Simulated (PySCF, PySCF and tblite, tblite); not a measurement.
# C₆H₁₂O₃S: telling isomers apart by computed NMR, part 2 of 4

PySCF and tblite. Atoms count from 0. Earlier steps stand in the parts before.

## (5) Boltzmann average, isomer A: properties at PBE0/6-31G*

What the job is given:

```
{"job": {"study": "conf", "smiles": "CO[C@@H]1CC[C@H](C)S1(=O)=O", "search": {"seed": 7979, "n_embed": 90, "ff_keep": 18, "window": 2.5, "nmax": 6, "temps": [250, 298.15, 350], "t_ref": 298.15, "order": 0.0005}, "level": {"nmr": {"xc": "PBE0", "basis": "6-31G*"}}, "kind": "conf"}, "charge": 0, "multiplicity": 1}
C      2.775259     0.888620    -0.375526
O      1.756114    -0.004258    -0.786218
C      1.132903    -0.683247     0.243149
C      0.166390    -1.713768    -0.303258
C     -1.048287    -0.949784    -0.840935
C     -1.603052    -0.090037     0.279213
C     -2.357537     1.139372    -0.168195
S     -0.066728     0.403000     1.185080
O     -0.139064    -0.077422     2.541884
O      0.221246     1.802388     1.007814
H      2.364500     1.701598     0.225633
H      3.544161     0.358784     0.197831
H      3.208734     1.285505    -1.291011
H      1.837857    -1.081973     0.981836
H     -0.134218    -2.380153     0.505971
H      0.637366    -2.295752    -1.095681
H     -0.718996    -0.309393    -1.661181
H     -1.799695    -1.643623    -1.220705
H     -2.168353    -0.681010     0.998815
H     -3.209771     0.865811    -0.788359
H     -2.713735     1.696728     0.694473
H     -1.695504     1.787998    -0.736955
```

What it wrote:

```text
conformer  sym    E(xTB)   E(DFT)   G(298.15 K)  weight  dipole/D
    1     C1      0.000    0.000    0.000   0.8663    3.894
    2     C1      0.443    1.138    1.107   0.1337    3.990

mean shielding (ppm) by class
class atoms           250 K   298.15 K      350 K
  0 C  0            139.565    139.602    139.637
  1 O  1            291.834    291.611    291.392
  2 C  2              104.6    104.576    104.552
  3 C  3            167.477    167.518    167.559
  4 C  4            167.257    167.442    167.623
  5 C  5            139.266    139.346    139.426
  6 C  6            180.855    180.932    181.008
  7 S  7            211.059    211.105    211.151
  8 O  8            139.229    139.713    140.187
  9 O  9            158.633    158.423    158.218
 10 H  10,11,12      28.481     28.483     28.486
 11 H  13            28.529     28.526     28.523
 12 H  14            30.511     30.492     30.473
 13 H  15            30.432     30.432     30.432
 14 H  16            30.523     30.529     30.535
 15 H  17             30.39     30.385      30.38
 16 H  18            29.844     29.843     29.841
 17 H  19,20,21      31.133     31.135     31.137
```

The search (ETKDG and KDG, MMFF94s, GFN2-xTB) embedded 90 structures, kept 6 distinct ones after the force field and 4 after xTB; 2 were carried on (window 2.5 kcal/mol at the search's own energies). Energies: PBE0/6-31G* with D3(BJ).

Conformer by conformer (298 K):

| no. | group | mirror pair | ΔE xTB | ΔE DFT | ΔG | weight (%) | μ (D) | C0–O1–C2–S7 (°) | A, B, C (GHz) |
| --- | --- | --- | --- | --- | --- | --- | --- | --- | --- |
| 1 | C1 | no | 0.00 | 0.00 | 0.00 | 86.6 | 3.89 | 76 | 1.56, 1.10, 0.94 |
| 2 | C1 | no | 0.44 | 1.14 | 1.11 | 13.4 | 3.99 | 72 | 1.57, 1.11, 0.95 |

Energies in kcal/mol. ΔG holds xTB vibrations and rotation, symmetry numbers and mirror pairs.

Weights (%) by temperature:

| no. | 250 K | 298 K | 350 K |
| --- | --- | --- | --- |
| 1 | 90.5 | 86.6 | 82.9 |
| 2 | 9.5 | 13.4 | 17.1 |

How the weights hang on the way they are made:

| scheme | 1 | 2 | mean μ (D) |
| --- | --- | --- | --- |
| DFT free energy | 87 | 13 | 3.91 |
| DFT energy, symmetry counted | 87 | 13 | 3.91 |
| DFT energy alone | 87 | 13 | 3.91 |
| xTB energy, symmetry counted | 68 | 32 | 3.92 |
| xTB free energy | 67 | 33 | 3.93 |
| lowest conformer only | 100 | 0 | 3.89 |
| equal weights | 50 | 50 | 3.94 |
| conformers found from three starts alone | 100 | 0 | 3.89 |

Shifts against references run at the same level (1H TMS 32.41, 13C TMS 196.4, 17O H2O 326.0 ppm of shielding), by class of atoms, at 298 K:

| atoms | environment | no. 1 | no. 2 | average |
| --- | --- | --- | --- | --- |
| C2 | sp3 CH bonded to O and S | 91.7 | 92.4 | 91.8 |
| C5 | sp3 CH bonded to S | 57.3 | 55.2 | 57.0 |
| C0 | methyl carbon bonded to O | 56.9 | 56.0 | 56.8 |
| C4 | sp3 CH2 in a ring | 29.6 | 24.8 | 28.9 |
| C3 | sp3 CH2 in a ring | 29.0 | 27.9 | 28.9 |
| C6 | methyl carbon | 15.7 | 13.7 | 15.5 |
| H10, H11, H12 | hydrogen on a methyl carbon bonded to O | 3.94 | 3.87 | 3.93 |
| H13 | hydrogen on an sp3 CH bonded to O and S | 3.88 | 3.95 | 3.89 |
| H18 | hydrogen on an sp3 CH bonded to S | 2.56 | 2.61 | 2.57 |
| H17 | hydrogen on an sp3 CH2 in a ring | 2.01 | 2.15 | 2.03 |
| H15 | hydrogen on an sp3 CH2 in a ring | 1.98 | 1.97 | 1.98 |
| H14 | hydrogen on an sp3 CH2 in a ring | 1.85 | 2.35 | 1.92 |
| H16 | hydrogen on an sp3 CH2 in a ring | 1.90 | 1.75 | 1.88 |
| H19, H20, H21 | hydrogen on a methyl carbon | 1.29 | 1.23 | 1.28 |
| O8 | S=O oxygen | 187.9 | 175.3 | 186.2 |
| O9 | S=O oxygen | 166.8 | 172.3 | 167.5 |
| O1 | ether oxygen | 33.6 | 39.4 | 34.3 |
| S7 | sulfone sulfur | 211 (σ) | 212 (σ) | 211 (σ) |

Effective distances for nuclear Overhauser effects, ⟨r⁻⁶⟩^(−1/6) over all pairs of two classes (Å): H16···H17 1.77; H14···H15 1.78; H13···H14 2.41; H17···H18 2.44; H15···H16 2.47; H14···H17 2.50; H15···H17 2.57; H18···H19 2.63.

## (6) GFN2-xTB relaxation, isomer B, conformer 1

What the job is given:

```
{"job": {"xc": "GFN2-xTB", "basis": "xTB", "kind": "relax"}, "charge": 0, "multiplicity": 1}
C      3.188400    -0.634800     0.460900
O      2.362500     0.076700    -0.479500
C      1.079900     0.371500     0.069200
C      0.321800     1.265100    -0.949100
C     -1.150400     1.222200    -0.531200
C     -1.511200    -0.258600    -0.401900
C     -2.791600    -0.490400     0.364500
S     -0.066000    -0.999500     0.383800
O      0.312900    -2.169400    -0.398400
O     -0.293800    -1.095400     1.815400
H      2.754500    -1.615200     0.689700
H      4.161200    -0.782600     0.012500
H      3.297900    -0.048800     1.390400
H      1.181500     0.921300     1.008400
H      0.718000     2.286100    -0.937400
H      0.447000     0.869500    -1.946500
H     -1.282200     1.753300     0.417900
H     -1.781000     1.710900    -1.285700
H     -1.582300    -0.703900    -1.391000
H     -3.638100    -0.050300    -0.154000
H     -2.985900    -1.558900     0.489900
H     -2.753600    -0.049500     1.371100
```

What it wrote:

```text
step      E/eV     max force
  0    -936.04549    2.528
  1    -936.17887    0.932
  2    -936.22016    0.567
  3    -936.23968    0.394
  4    -936.25049    0.228
  5    -936.25803    0.181
  6    -936.26349    0.192
  7    -936.26783    0.173
  8    -936.27197    0.126
  9    -936.27415    0.082
 10    -936.27525    0.076
 11    -936.27617    0.096
 12    -936.27738    0.097
 13    -936.27862    0.075
 14    -936.27964    0.069
 15    -936.28047    0.065
 16    -936.28134    0.070
 17    -936.28226    0.070
 18    -936.28310    0.075
 19    -936.28380    0.070
 20    -936.28450    0.068
 21    -936.28531    0.072
 22    -936.28620    0.069
 23    -936.28698    0.066
 24    -936.28757    0.067
 25    -936.28810    0.074
 26    -936.28867    0.073
 27    -936.28926    0.063
 28    -936.28985    0.065
 29    -936.29049    0.054
 30    -936.29121    0.066
 31    -936.29195    0.056
 32    -936.29254    0.053
 33    -936.29295    0.046
 34    -936.29328    0.044
 35    -936.29357    0.038
 36    -936.29357    0.038
 37    -936.29370    0.034
 38    -936.29388    0.026
 39    -936.29394    0.026
 40    -936.29411    0.029
 41    -936.29421    0.029
 42    -936.29428    0.019
 43    -936.29433    0.017
 44    -936.29441    0.024
 45    -936.29448    0.021
 46    -936.29454    0.015
 47    -936.29459    0.016
 48    -936.29466    0.021
 49    -936.29473    0.025
 50    -936.29481    0.019
 51    -936.29487    0.016
 52    -936.29492    0.015
 53    -936.29499    0.022
 54    -936.29506    0.024
 55    -936.29514    0.017
 56    -936.29522    0.018
 57    -936.29531    0.020
 58    -936.29542    0.029
 59    -936.29552    0.028
 60    -936.29560    0.020
 61    -936.29569    0.020
 62    -936.29581    0.033
 63    -936.29598    0.042
 64    -936.29618    0.041
 65    -936.29641    0.028
 66    -936.29663    0.037
 67    -936.29685    0.032
 68    -936.29704    0.034
 69    -936.29720    0.029
 70    -936.29735    0.031
 71    -936.29748    0.033
 72    -936.29759    0.024
 73    -936.29765    0.014
 74    -936.29770    0.014
 75    -936.29774    0.020
 76    -936.29779    0.021
 77    -936.29785    0.020
 78    -936.29792    0.021
 79    -936.29797    0.019
 80    -936.29802    0.021
 81    -936.29807    0.019
 82    -936.29813    0.018
 83    -936.29819    0.018
 84    -936.29824    0.017
 85    -936.29829    0.015
 86    -936.29833    0.012
 87    -936.29836    0.014
 88    -936.29839    0.013
 89    -936.29842    0.012
 90    -936.29845    0.015
 91    -936.29848    0.015
 92    -936.29853    0.018
 93    -936.29857    0.016
 94    -936.29861    0.014
 95    -936.29865    0.016
 96    -936.29870    0.019
 97    -936.29878    0.030
 98    -936.29888    0.032
 99    -936.29899    0.023
100    -936.29909    0.021
101    -936.29917    0.018
102    -936.29923    0.018
103    -936.29929    0.016
104    -936.29934    0.014
105    -936.29938    0.014
106    -936.29943    0.018
107    -936.29948    0.018
108    -936.29953    0.025
109    -936.29959    0.017
110    -936.29965    0.013
111    -936.29969    0.018
112    -936.29972    0.011
113    -936.29974    0.008
114    -936.29976    0.009
115    -936.29977    0.009
116    -936.29979    0.010
117    -936.29981    0.009
118    -936.29982    0.007
119    -936.29984    0.008
120    -936.29985    0.010
121    -936.29987    0.010
122    -936.29989    0.010
123    -936.29991    0.009
124    -936.29993    0.009
125    -936.29996    0.012
126    -936.29998    0.012
127    -936.30000    0.014
128    -936.30002    0.010
129    -936.30004    0.009
130    -936.30005    0.007
131    -936.30006    0.006
132    -936.30006    0.005
133    -936.30007    0.004
```

The energy fell by 0.255 eV, and the atoms moved 0.20 Å (root mean square).

**GFN2-xTB relaxation, isomer B, conformer 2**

What the job is given:

```
{"job": {"xc": "GFN2-xTB", "basis": "xTB", "kind": "relax"}, "charge": 0, "multiplicity": 1}
C      3.124800     0.030000     0.709200
O      1.863000    -0.642100     0.761500
C      1.032200    -0.332700    -0.347500
C     -0.080000    -1.386500    -0.421700
C     -1.156700    -0.955900     0.587800
C     -1.475700     0.517500     0.284400
C     -2.568400     0.688800    -0.756700
S      0.098700     1.238100    -0.244200
O      0.610400     2.058000     0.827200
O     -0.052200     1.761900    -1.587700
H      3.678500    -0.296400    -0.169500
H      2.980000     1.113700     0.685800
H      3.683900    -0.223700     1.615000
H      1.608800    -0.335300    -1.281700
H     -0.509000    -1.428700    -1.420000
H      0.297000    -2.387600    -0.144800
H     -2.044700    -1.584900     0.519800
H     -0.764600    -1.051800     1.601000
H     -1.768700     1.027700     1.217500
H     -2.303600     0.210400    -1.697300
H     -3.509200     0.249700    -0.394800
H     -2.755000     1.749100    -0.951600
```

What it wrote:

```text
step      E/eV     max force
  0    -936.09689    1.827
  1    -936.18966    0.894
  2    -936.23479    0.371
  3    -936.24745    0.259
  4    -936.25547    0.194
  5    -936.25954    0.163
  6    -936.26250    0.139
  7    -936.26474    0.092
  8    -936.26640    0.091
  9    -936.26744    0.071
 10    -936.26812    0.056
 11    -936.26879    0.060
 12    -936.26961    0.064
 13    -936.27052    0.081
 14    -936.27146    0.073
 15    -936.27263    0.072
 16    -936.27428    0.103
 17    -936.27632    0.105
 18    -936.27813    0.088
 19    -936.27932    0.060
 20    -936.28012    0.069
 21    -936.28093    0.066
 22    -936.28185    0.063
 23    -936.28261    0.055
 24    -936.28310    0.047
 25    -936.28343    0.048
 26    -936.28371    0.042
 27    -936.28397    0.033
 28    -936.28397    0.033
 29    -936.28410    0.031
 30    -936.28434    0.026
 31    -936.28442    0.025
 32    -936.28465    0.026
 33    -936.28480    0.034
 34    -936.28496    0.028
 35    -936.28508    0.029
 36    -936.28521    0.025
 37    -936.28535    0.023
 38    -936.28549    0.026
 39    -936.28565    0.028
 40    -936.28578    0.023
 41    -936.28588    0.018
 42    -936.28595    0.021
 43    -936.28602    0.022
 44    -936.28610    0.019
 45    -936.28619    0.019
 46    -936.28627    0.020
 47    -936.28635    0.019
 48    -936.28644    0.020
 49    -936.28654    0.022
 50    -936.28665    0.023
 51    -936.28676    0.023
 52    -936.28687    0.023
 53    -936.28698    0.028
 54    -936.28710    0.031
 55    -936.28724    0.035
 56    -936.28736    0.034
 57    -936.28746    0.028
 58    -936.28755    0.019
 59    -936.28764    0.032
 60    -936.28778    0.038
 61    -936.28796    0.047
 62    -936.28814    0.037
 63    -936.28827    0.020
 64    -936.28834    0.015
 65    -936.28839    0.014
 66    -936.28842    0.014
 67    -936.28845    0.012
 68    -936.28847    0.013
 69    -936.28850    0.010
 70    -936.28851    0.008
 71    -936.28853    0.007
 72    -936.28854    0.008
 73    -936.28855    0.007
 74    -936.28856    0.009
 75    -936.28858    0.010
 76    -936.28860    0.009
 77    -936.28861    0.010
 78    -936.28862    0.010
 79    -936.28864    0.009
 80    -936.28866    0.010
 81    -936.28868    0.010
 82    -936.28870    0.011
 83    -936.28872    0.014
 84    -936.28874    0.012
 85    -936.28876    0.012
 86    -936.28878    0.010
 87    -936.28880    0.010
 88    -936.28883    0.014
 89    -936.28885    0.013
 90    -936.28888    0.012
 91    -936.28891    0.012
 92    -936.28894    0.017
 93    -936.28899    0.018
 94    -936.28903    0.018
 95    -936.28908    0.016
 96    -936.28912    0.018
 97    -936.28918    0.021
 98    -936.28924    0.023
 99    -936.28929    0.016
100    -936.28933    0.015
101    -936.28936    0.016
102    -936.28940    0.017
103    -936.28943    0.015
104    -936.28946    0.011
105    -936.28948    0.013
106    -936.28951    0.017
107    -936.28955    0.022
108    -936.28960    0.018
109    -936.28963    0.015
110    -936.28967    0.016
111    -936.28970    0.016
112    -936.28974    0.017
113    -936.28977    0.010
114    -936.28978    0.008
115    -936.28979    0.007
116    -936.28981    0.012
117    -936.28982    0.011
118    -936.28984    0.009
119    -936.28985    0.009
120    -936.28987    0.009
121    -936.28988    0.008
122    -936.28989    0.007
123    -936.28990    0.009
124    -936.28992    0.011
125    -936.28995    0.012
126    -936.28997    0.011
127    -936.28999    0.008
128    -936.29000    0.006
129    -936.29001    0.005
130    -936.29001    0.005
131    -936.29002    0.004
132    -936.29002    0.003
```

The energy fell by 0.193 eV, and the atoms moved 0.16 Å (root mean square).

## (7) Shieldings, isomer B, conformer 1: PBE0/6-31G*

What the job is given:

```
{"job": {"xc": "PBE0", "basis": "6-31G*", "kind": "nmr", "pop": false}, "charge": 0, "multiplicity": 1}
C      3.125465    -0.714773     0.360869
O      2.281610     0.017533    -0.507803
C      1.135670     0.497934     0.087024
C      0.324793     1.339912    -0.880280
C     -1.157397     1.221227    -0.518473
C     -1.504758    -0.252090    -0.444184
C     -2.798939    -0.582589     0.260521
S     -0.071174    -0.875087     0.531170
O      0.361306    -2.160107     0.049240
O     -0.365135    -0.772333     1.938473
H      2.620450    -1.608640     0.732423
H      3.991277    -0.998321    -0.233109
H      3.441552    -0.094385     1.207202
H      1.330042     1.000880     1.043996
H      0.650161     2.380574    -0.861940
H      0.501534     0.944883    -1.882755
H     -1.332621     1.671072     0.461501
H     -1.769942     1.744313    -1.254297
H     -1.427482    -0.735412    -1.416849
H     -3.642663    -0.093878    -0.224223
H     -2.963547    -1.657191     0.254791
H     -2.740612    -0.254138     1.295853
```

What it wrote:

```text
coarse grid: 18840 points
cycle   1  E = -858.7924676889  dE =  2.119e+00  |g| = 1.201e+00  |ddm| = 4.537e+00
cycle   2  E = -858.0692568026  dE =  7.232e-01  |g| = 2.286e+00  |ddm| = 3.422e+00
cycle   3  E = -859.0646786848  dE = -9.954e-01  |g| = 2.176e-01  |ddm| = 2.483e+00
cycle   4  E = -859.0746819464  dE = -1.000e-02  |g| = 9.016e-02  |ddm| = 3.289e-01
cycle   5  E = -859.0763628989  dE = -1.681e-03  |g| = 2.911e-02  |ddm| = 9.754e-02
cycle   6  E = -859.0765253627  dE = -1.625e-04  |g| = 7.573e-03  |ddm| = 3.105e-02
cycle   7  E = -859.0765349169  dE = -9.554e-06  |g| = 3.167e-03  |ddm| = 9.230e-03
cycle   8  E = -859.0765368842  dE = -1.967e-06  |g| = 5.805e-04  |ddm| = 3.285e-03
final grid: 177088 points
cycle   9  E = -858.9779431722  dE = -2.965e-05  |g| = 1.331e-02  |ddm| = 3.190e-02
cycle  10  E = -858.9779030514  dE =  4.012e-05  |g| = 1.923e-02  |ddm| = 3.079e-02
cycle  11  E = -858.9779834143  dE = -8.036e-05  |g| = 2.893e-03  |ddm| = 1.961e-02
cycle  12  E = -858.9779851001  dE = -1.686e-06  |g| = 2.631e-04  |ddm| = 2.645e-03
cycle  13  E = -858.9779851093  dE = -9.128e-09  |g| = 1.692e-04  |ddm| = 3.986e-04
cycle  14  E = -858.9779851146  dE = -5.293e-09  |g| = 4.628e-05  |ddm| = 1.885e-04
cycle  15  E = -858.9779851149  dE = -3.702e-10  |g| = 2.054e-05  |ddm| = 6.095e-05
converged SCF energy = -858.9779851149

GIAO shielding tensors (ppm)
atom      isotropic    diamagn.    paramagn.     s11        s22        s33       span
  0 C      140.387     245.635    -105.249    111.504    118.404    191.252     79.748
  1 O      290.997     390.513     -99.516    262.095    292.295    318.601     56.506
  2 C      102.141     255.439    -153.298     83.988     95.151    127.285     43.297
  3 C      166.400     247.834     -81.434    151.146    170.011    178.043     26.897
  4 C      170.530     249.070     -78.540    156.419    169.807    185.364     28.944
  5 C      139.600     256.842    -117.243    123.315    128.238    167.247     43.932
  6 C      183.935     247.126     -63.190    176.419    178.026    197.361     20.942
  7 S      222.137    1050.169    -828.032    117.928    240.224    308.258    190.330
  8 O      148.049     397.341    -249.292     97.753    134.536    211.857    114.104
  9 O      158.841     398.011    -239.171     98.124    147.921    230.477    132.354
 10 H       27.772      28.238      -0.466     21.698     28.779     32.838     11.140
 11 H       28.696      28.667       0.028     24.610     26.184     35.293     10.683
 12 H       29.171      28.775       0.396     25.847     26.462     35.204      9.358
 13 H       28.371      32.837      -4.466     26.236     29.110     29.768      3.533
 14 H       30.149      30.521      -0.372     25.438     28.511     36.499     11.060
 15 H       30.657      31.845      -1.188     26.543     30.039     35.389      8.846
 16 H       31.022      32.132      -1.110     27.210     30.212     35.645      8.435
 17 H       30.584      31.040      -0.456     25.448     29.134     37.170     11.722
 18 H       29.842      33.139      -3.297     26.916     29.157     33.454      6.538
 19 H       31.390      28.968       2.422     26.621     29.315     38.235     11.614
 20 H       31.060      28.622       2.437     26.011     28.923     38.246     12.235
 21 H       31.051      29.393       1.658     26.764     30.754     35.636      8.872
```

Run time: 49 s. Hardware: 1 thread of Arm Neoverse N1, shared host.

This run: HOMO -7.02 eV, LUMO 1.53 eV; dipole 3.98 D.

[end of part 2 of 4]
